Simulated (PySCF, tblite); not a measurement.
# C₆H₉GeNS: geometry, infrared bands and NMR shifts

Wanted: the infrared bands and NMR shifts of C₆H₉GeNS (`N#C[C@@H]1[CH2][GeH2][CH2]C=CS1`), by calculation.

Computed with tblite 0.8.0 and PySCF 2.14.0, with density-fitted response routines of our own, on a single molecule in the gas phase. Atoms count from 0, in the outputs and in this text.

**1. The starting structure**

18 atoms, charge 0, multiplicity 1; geometry from: force field or distance geometry start.

Bonds of the start (Å): N0–C1 1.16, C1–C2 1.44, C2–C3 1.50, C3–Ge4 1.95, Ge4–C5 1.92, C5–C6 1.47, C6–C7 1.31, C7–S8 1.77, S8–C2 1.79, C2–H9 1.12, C3–H10 1.11, C3–H11 1.10, Ge4–H12 1.54, Ge4–H13 1.57, C5–H14 1.11, C5–H15 1.12, C6–H16 1.10, C7–H17 1.09.

**2. Optimising the geometry with GFN2-xTB**

The job: settings as JSON, then the geometry in Å.

```
{"job": {"kind": "relax", "xc": "GFN2-xTB", "basis": "xTB"}, "charge": 0, "multiplicity": 1}
N     -1.920700     0.219300     2.231300
C     -1.818800     0.474500     1.099400
C     -1.678900     0.762000    -0.300700
C     -1.267900    -0.445100    -1.095000
Ge    -0.047800    -1.492500     0.012500
C      1.699400    -0.693700    -0.076300
C      1.810400     0.678900     0.443900
C      1.049100     1.734800     0.288600
S     -0.447800     2.026700    -0.612000
H     -2.687400     1.077400    -0.681200
H     -2.128300    -1.028400    -1.472700
H     -0.651400    -0.070400    -1.929000
H     -0.534100    -1.705800     1.457500
H      0.071700    -2.878200    -0.725400
H      2.068800    -0.758600    -1.117400
H      2.368200    -1.333200     0.553300
H      2.691100     0.831900     1.087500
H      1.415600     2.606700     0.824100
```

On the command line:

```bash
> OMP_NUM_THREADS=1 python probes_run.py task.json out
```

One launch serves the whole session: the jobs run in the order shown.

Output:

```text
step      E/eV     max force
  0    -691.56882    2.493
  1    -691.59838    8.108
  2    -691.82939    1.280
  3    -691.88281    0.856
  4    -691.92305    0.444
  5    -691.97041    0.730
  6    -692.00211    0.591
  7    -692.03365    0.326
  8    -692.04862    0.319
  9    -692.05833    0.275
 10    -692.06628    0.199
 11    -692.07503    0.249
 12    -692.08296    0.219
 13    -692.08928    0.254
 14    -692.09493    0.242
 15    -692.10120    0.223
 16    -692.10772    0.229
 17    -692.11320    0.193
 18    -692.11774    0.170
 19    -692.12326    0.166
 20    -692.13090    0.278
 21    -692.13895    0.271
 22    -692.14581    0.197
 23    -692.15238    0.193
 24    -692.15974    0.235
 25    -692.16952    0.336
 26    -692.18108    0.317
 27    -692.19115    0.190
 28    -692.19776    0.153
 29    -692.20317    0.195
 30    -692.20995    0.213
 31    -692.21805    0.207
 32    -692.22703    0.184
 33    -692.23489    0.341
 34    -692.24196    0.408
 35    -692.25221    0.294
 36    -692.26541    0.144
 37    -692.27363    0.176
 38    -692.27981    0.190
 39    -692.28478    0.152
 40    -692.29282    0.203
 41    -692.29820    0.206
 42    -692.30190    0.173
 43    -692.30523    0.148
 44    -692.30906    0.179
 45    -692.31339    0.177
 46    -692.31686    0.169
 47    -692.31882    0.127
 48    -692.31987    0.078
 49    -692.32083    0.092
 50    -692.32189    0.086
 51    -692.32269    0.069
 52    -692.32327    0.067
 53    -692.32385    0.053
 54    -692.32447    0.052
 55    -692.32501    0.055
 56    -692.32538    0.048
 57    -692.32567    0.041
 58    -692.32597    0.050
 59    -692.32626    0.043
 60    -692.32651    0.028
 61    -692.32668    0.034
 62    -692.32682    0.037
 63    -692.32694    0.031
 64    -692.32707    0.030
 65    -692.32720    0.028
 66    -692.32734    0.028
 67    -692.32746    0.022
 68    -692.32754    0.020
 69    -692.32759    0.015
 70    -692.32763    0.017
 71    -692.32769    0.019
 72    -692.32776    0.020
 73    -692.32783    0.024
 74    -692.32788    0.020
 75    -692.32793    0.017
 76    -692.32797    0.016
 77    -692.32802    0.019
 78    -692.32808    0.025
 79    -692.32815    0.027
 80    -692.32821    0.032
 81    -692.32827    0.025
 82    -692.32831    0.019
 83    -692.32837    0.021
 84    -692.32843    0.021
 85    -692.32848    0.016
 86    -692.32850    0.011
 87    -692.32851    0.010
```

Relaxation path: (not every step is listed)

| step | energy from step 0 (eV) | largest force (eV/Å) |
| --- | --- | --- |
| 0 | 0.0000 | 2.4930 |
| 1 | -0.0296 | 8.1082 |
| 2 | -0.2606 | 1.2797 |
| 3 | -0.3140 | 0.8558 |
| 4 | -0.3542 | 0.4443 |
| 5 | -0.4016 | 0.7305 |
| 6 | -0.4333 | 0.5906 |
| 7 | -0.4648 | 0.3256 |
| 8 | -0.4798 | 0.3195 |
| 15 | -0.5324 | 0.2234 |
| 22 | -0.5770 | 0.1971 |
| 29 | -0.6344 | 0.1955 |
| 36 | -0.6966 | 0.1440 |
| 43 | -0.7364 | 0.1484 |
| 50 | -0.7531 | 0.0856 |
| 57 | -0.7568 | 0.0405 |
| 64 | -0.7583 | 0.0297 |
| 71 | -0.7589 | 0.0193 |
| 78 | -0.7593 | 0.0254 |
| 82 | -0.7595 | 0.0190 |
| 83 | -0.7595 | 0.0210 |
| 84 | -0.7596 | 0.0213 |
| 85 | -0.7597 | 0.0158 |
| 86 | -0.7597 | 0.0107 |
| 87 | -0.7597 | 0.0099 |

Close pairs (by a distance rule), those that changed most:

| bond | before (Å) | after (Å) | change (Å) |
| --- | --- | --- | --- |
| Ge4–C5 | 1.923 | 1.992 | +0.068 |
| C2–S8 | 1.792 | 1.860 | +0.068 |
| Ge4–H13 | 1.574 | 1.507 | -0.067 |
| Ge4–H12 | 1.539 | 1.501 | -0.039 |
| C3–Ge4 | 1.952 | 1.989 | +0.036 |
| C5–H15 | 1.119 | 1.088 | -0.031 |
| C2–H9 | 1.123 | 1.096 | -0.027 |
| C2–C3 | 1.502 | 1.527 | +0.025 |

The end geometry stands in the next job.

**3. Vibrational analysis with GFN2-xTB**

The job: settings as JSON, then the geometry in Å.

```
{"job": {"kind": "ir", "xc": "GFN2-xTB", "basis": "xTB"}, "charge": 0, "multiplicity": 1}
N     -1.726775     0.830627     2.112190
C     -1.661528     0.830970     0.969874
C     -1.519034     0.804989    -0.455135
C     -1.376594    -0.622226    -0.979024
Ge     0.071186    -1.651650    -0.085035
C      1.754467    -0.592006    -0.184931
C      1.708137     0.587301     0.717223
C      0.982953     1.675525     0.508014
S     -0.072691     1.882913    -0.909199
H     -2.373140     1.310663    -0.919758
H     -2.332920    -1.137785    -0.858048
H     -1.168928    -0.574543    -2.050423
H     -0.293081    -1.973287     1.334826
H      0.239142    -2.949812    -0.832475
H      1.849457    -0.260670    -1.222498
H      2.611899    -1.218429     0.053850
H      2.298040     0.534272     1.623057
H      1.000652     2.529466     1.165836
```

Output:

```text
mode    cm-1     km/mol
  1      63.5      4.48
  2      83.4      0.67
  3     121.8      8.37
  4     152.2      2.69
  5     174.1      1.19
  6     221.6      0.32
  7     241.5      1.30
  8     316.7      4.36
  9     389.8      1.44
 10     418.5     28.33
 11     485.4      5.89
 12     518.2     10.62
 13     543.2     19.93
 14     549.9      7.29
 15     575.3     20.80
 16     604.2     27.52
 17     646.9    104.99
 18     694.5     25.27
 19     725.8     26.76
 20     762.9     17.88
 21     780.4     92.61
 22     797.2    106.60
 23     829.5    147.12
 24     873.9      2.78
 25     935.6      0.31
 26    1021.6     14.72
 27    1057.8      2.76
 28    1104.1      1.78
 29    1115.1      4.19
 30    1152.3      3.53
 31    1171.1     36.35
 32    1198.8      9.47
 33    1208.7     13.50
 34    1273.1      4.37
 35    1282.7     22.19
 36    1431.4      4.56
 37    1440.1      2.57
 38    1658.5     19.90
 39    1947.9    326.16
 40    2030.0    387.38
 41    2391.1    156.53
 42    2914.1     12.19
 43    2936.3     11.75
 44    2941.9     34.92
 45    2960.5     15.51
 46    2993.3     18.13
 47    3047.5     21.30
 48    3084.1     16.92
```

Which atoms move in the most intense modes:

```csv
cm⁻¹,km/mol,atoms
647,105.0,"H13 40 %, C2 22 %"
780,92.6,"H12 19 %, C3 17 %, H10 16 %, H11 14 %"
797,106.6,"C5 20 %, H15 16 %, H14 15 %, C7 12 %"
830,147.1,"H12 46 %, H13 42 %"
1171,36.4,"H15 45 %, H14 27 %, C5 18 %"
1948,326.2,"H13 78 %, H12 21 %"
2030,387.4,"H12 78 %, H13 21 %"
2391,156.5,"C1 60 %, N0 39 %"
```

**4. Nuclear shieldings: PBE0/pcSseg-1**

The job, as its differences from that of step 3:

```diff
@@ -1,2 +1,2 @@
-{"job": {"kind": "ir", "xc": "GFN2-xTB", "basis": "xTB"}, "charge": 0, "multiplicity": 1}
+{"job": {"kind": "nmr", "xc": "PBE0", "basis": "pcSseg-1"}, "charge": 0, "multiplicity": 1}
 N     -1.726775     0.830627     2.112190
```

Method: GIAO PBE0/pcSseg-1 NMR shielding, non-relativistic, gas phase.

Output:

```text
coarse grid: 72184 points
cycle   1  E = -2762.8354726303  dE =  5.622e-01  |g| = 9.687e-01  |ddm| = 4.209e+00
cycle   2  E = -2762.6689207123  dE =  1.666e-01  |g| = 1.276e+00  |ddm| = 1.440e+00
cycle   3  E = -2762.8978738408  dE = -2.290e-01  |g| = 4.260e-01  |ddm| = 1.128e+00
cycle   4  E = -2762.9353316022  dE = -3.746e-02  |g| = 8.764e-02  |ddm| = 3.275e-01
cycle   5  E = -2762.9365943132  dE = -1.263e-03  |g| = 1.370e-02  |ddm| = 8.155e-02
cycle   6  E = -2762.9366409597  dE = -4.665e-05  |g| = 4.651e-03  |ddm| = 2.491e-02
cycle   7  E = -2762.9366454986  dE = -4.539e-06  |g| = 1.137e-03  |ddm| = 6.214e-03
final grid: 151376 points
cycle   8  E = -2762.9366720292  dE =  9.744e-08  |g| = 1.424e-03  |ddm| = 3.847e-03
cycle   9  E = -2762.9366713133  dE =  7.160e-07  |g| = 2.204e-03  |ddm| = 4.105e-03
cycle  10  E = -2762.9366724980  dE = -1.185e-06  |g| = 4.907e-04  |ddm| = 2.557e-03
cycle  11  E = -2762.9366725497  dE = -5.166e-08  |g| = 5.461e-05  |ddm| = 3.658e-04
cycle  12  E = -2762.9366725504  dE = -6.721e-10  |g| = 1.072e-05  |ddm| = 7.715e-05
converged SCF energy = -2762.9366725504

GIAO shielding tensors (ppm)
atom      isotropic    diamagn.    paramagn.     s11        s22        s33       span
  0 N      -45.165     339.946    -385.111   -209.187   -184.708    258.401    467.587
  1 C       64.174     262.313    -198.140    -52.088    -46.770    291.378    343.466
  2 C      151.108     251.190    -100.082    136.447    149.652    167.225     30.778
  3 C      160.335     249.677     -89.342    141.386    158.257    181.360     39.974
  4 Ge    1534.638    2754.546   -1219.908   1453.912   1558.946   1591.055    137.142
  5 C      168.518     251.140     -82.622    146.422    171.471    187.660     41.238
  6 C       29.694     254.703    -225.010    -93.579     28.374    154.287    247.866
  7 C       57.743     258.484    -200.741    -50.538     81.679    142.089    192.626
  8 S      456.097    1056.208    -600.111    318.545    351.635    698.110    379.565
  9 H       27.960      28.969      -1.008     23.264     25.471     35.146     11.882
 10 H       29.937      29.793       0.144     24.219     27.637     37.956     13.737
 11 H       29.816      30.540      -0.724     25.950     28.045     35.452      9.502
 12 H       27.476      29.854      -2.378     21.228     22.813     38.388     17.160
 13 H       27.968      28.961      -0.993     21.586     21.835     40.484     18.897
 14 H       28.406      30.026      -1.620     24.442     27.667     33.109      8.667
 15 H       29.951      29.776       0.175     24.468     27.189     38.196     13.728
 16 H       24.438      30.698      -6.260     21.718     25.231     26.364      4.646
 17 H       25.133      31.386      -6.253     21.107     26.618     27.676      6.569
```

It took 72 s on 1 thread of Arm Neoverse V2, shared host; peak memory 1 GiB.

Shifts follow as δ = σ(reference) − σ, with reference shieldings (ppm) from runs at the same level and on the same kind of geometry: ¹H TMS 31.72, ¹³C TMS 186.9, ¹⁵N NH3 267.7, ³³S CS2 504, ⁷³Ge GeMe4 1331. The references are single molecules in the gas phase, so shifts against H2O, NH3, PH3, H3PO4 or CFCl3 are not on the usual liquid scales and can be off by tens of ppm.

| atoms | environment | σ (ppm) | δ (ppm) |
| --- | --- | --- | --- |
| C6 | alkene CH | 29.7 | 157.2 |
| C7 | alkene CH | 57.7 | 129.2 |
| C1 | nitrile carbon | 64.2 | 122.8 |
| C2 | sp3 CH bonded to S, α to a nitrile | 151.1 | 35.8 |
| C3 | sp3 CH2 bonded to Ge | 160.3 | 26.6 |
| C5 | allylic sp3 CH2 bonded to Ge | 168.5 | 18.4 |
| H16 | hydrogen on an alkene CH | 24.44 | 7.28 |
| H17 | hydrogen on an alkene CH | 25.13 | 6.58 |
| H12 | hydrogen on a germanium bonded to 2 C, in a 7-membered ring | 27.48 | 4.24 |
| H9 | hydrogen on an sp3 CH bonded to S, α to a nitrile | 27.96 | 3.76 |
| H13 | hydrogen on a germanium bonded to 2 C, in a 7-membered ring | 27.97 | 3.75 |
| H14 | hydrogen on an allylic sp3 CH2 bonded to Ge | 28.41 | 3.31 |
| H11 | hydrogen on an sp3 CH2 bonded to Ge | 29.82 | 1.90 |
| H10 | hydrogen on an sp3 CH2 bonded to Ge | 29.94 | 1.78 |
| H15 | hydrogen on an allylic sp3 CH2 bonded to Ge | 29.95 | 1.77 |
| N0 | nitrile nitrogen | -45.2 | 312.9 |
| Ge4 | germanium bonded to 2 C, 2 H, in a 7-membered ring | 1535 | -204 |
| S8 | sulfide sulfur | 456 | 48 |

Charges from the same density, by scheme (e):

| atoms | Mulliken | IAO | Hirshfeld | ESP fit |
| --- | --- | --- | --- | --- |
| N0 | -0.23 | -0.24 | -0.21 | -0.42 |
| C1 | 0.15 | 0.13 | 0.07 | 0.27 |
| C2 | -0.37 | -0.21 | -0.01 | 0.01 |
| C3 | -0.38 | -0.50 | -0.15 | -0.18 |
| Ge4 | 0.39 | 0.63 | 0.34 | 0.29 |
| C5 | -0.43 | -0.51 | -0.15 | -0.17 |
| C6 | -0.07 | -0.10 | -0.03 | -0.14 |
| C7 | -0.28 | -0.29 | -0.08 | -0.08 |
| S8 | 0.09 | 0.10 | 0.03 | -0.19 |

Mayer bond orders: N0–C1 3.02, C1–C2 0.97, C2–C3 0.98, C3–Ge4 0.92, Ge4–C5 0.91, C5–C6 1.05, C6–C7 1.84, C7–S8 1.06, S8–C2 0.98.

Ring of atoms C2, C3, Ge4, C5, C6, C7, S8: NICS(0) -1.3, NICS(1) -1.7, NICS(1)zz 5.5 ppm (means of both faces).

The two faces differ (NICS(1)zz 8.0 and 2.9 ppm).

Orbitals, density, ELF and potential are computed afterwards from the orbital file.

Frontier orbitals at PBE0/pcSseg-1, with the share of their density that lies nearest to each atom:

| orbital | energy (eV) | lies on |
| --- | --- | --- |
| HOMO | -7.01 | S8 61 %; C6, C7 about 8 % each |
| LUMO | -1.02 | C6 23 %; S8 18 %; C7 16 % |

ELF in a plane through or near 7 of the atoms.

Ten even steps from '0' (0.00) to '9' (1.00):
```
0000000000000000000000000000
0000000000000000000000000000
0000000000000000000000000000
0000000002310000000000000000
0000000279993000000000000000
0000000289996000000000000000
0000000037866210011122100000
0000012347116411565788510000
0000146633885103520777300000
0000024533540002677520000000
0000000478752113665654100000
0000137873287227832999840000
0000699997783222875899840000
0000389994332112321245200000
0000014420027998410000000000
0000000000159999950000000000
0000000000049999830000000000
0000000000001342000000000000
0000000000000000000000000000
0000000000000000000000000000
```
The map spans 10.5 Å across and 11.3 Å up, centred on the molecule. Atoms in the plane (x, y in Å): C2 (1.6, 0.8), C3 (1.6, -0.7), C5 (-1.6, -0.8), C6 (-1.9, 0.6), C7 (-1.1, 1.6), H15 (-2.5, -1.5), H17 (-1.4, 2.6).

On the surface of density 0.002 e/bohr³ the electrostatic potential runs from -1.72 V near N0 to 1.26 V near H9.

**5. Outcome**

| quantity | value |
| --- | --- |
| strongest single infrared mode (GFN2-xTB) | 2030 cm⁻¹, 387 km/mol |
| zero-point energy (GFN2-xTB) | 79.9 kcal/mol |
| ¹³C shifts against TMS (PBE0/pcSseg-1) | 157.2, 129.2, 122.8, 35.8, 26.6, 18.4 ppm |
| ¹H shifts against TMS (PBE0/pcSseg-1) | 7.28, 6.58, 4.24, 3.76, 3.75, 3.31, 1.90, 1.78, 1.77 ppm |
| ¹⁵N shifts against NH3 (PBE0/pcSseg-1) | 312.9 ppm |
| ⁷³Ge shifts against GeMe4 (PBE0/pcSseg-1) | -204 ppm |
| ³³S shifts against CS2 (PBE0/pcSseg-1) | 48 ppm |
| surface potential, least and greatest | -1.72 V and 1.26 V |

**Reading.** Relaxing lowered the energy by 0.760 eV in 87 steps; the close pair that moved most is Ge4–C5, from 1.923 to 1.992 Å. No mode is imaginary among the 48: a minimum at this level. The strongest single mode, at 2030 cm⁻¹, moves mainly H12. GFN2-xTB is a fitted tight-binding method: band positions and strengths are rough. Its intensities can rank the bands wrongly. At PBE0/pcSseg-1: The largest span, 468 ppm, is at N0, where the paramagnetic term is -385 ppm. By nearest atom (PBE0/pcSseg-1), the HOMO sits on S8 61 %; C6, C7 about 8 % each and the LUMO on C6 23 %; S8 18 %. Spin-orbit coupling is left out, which matters for shieldings and couplings at and beside the heavy atoms.
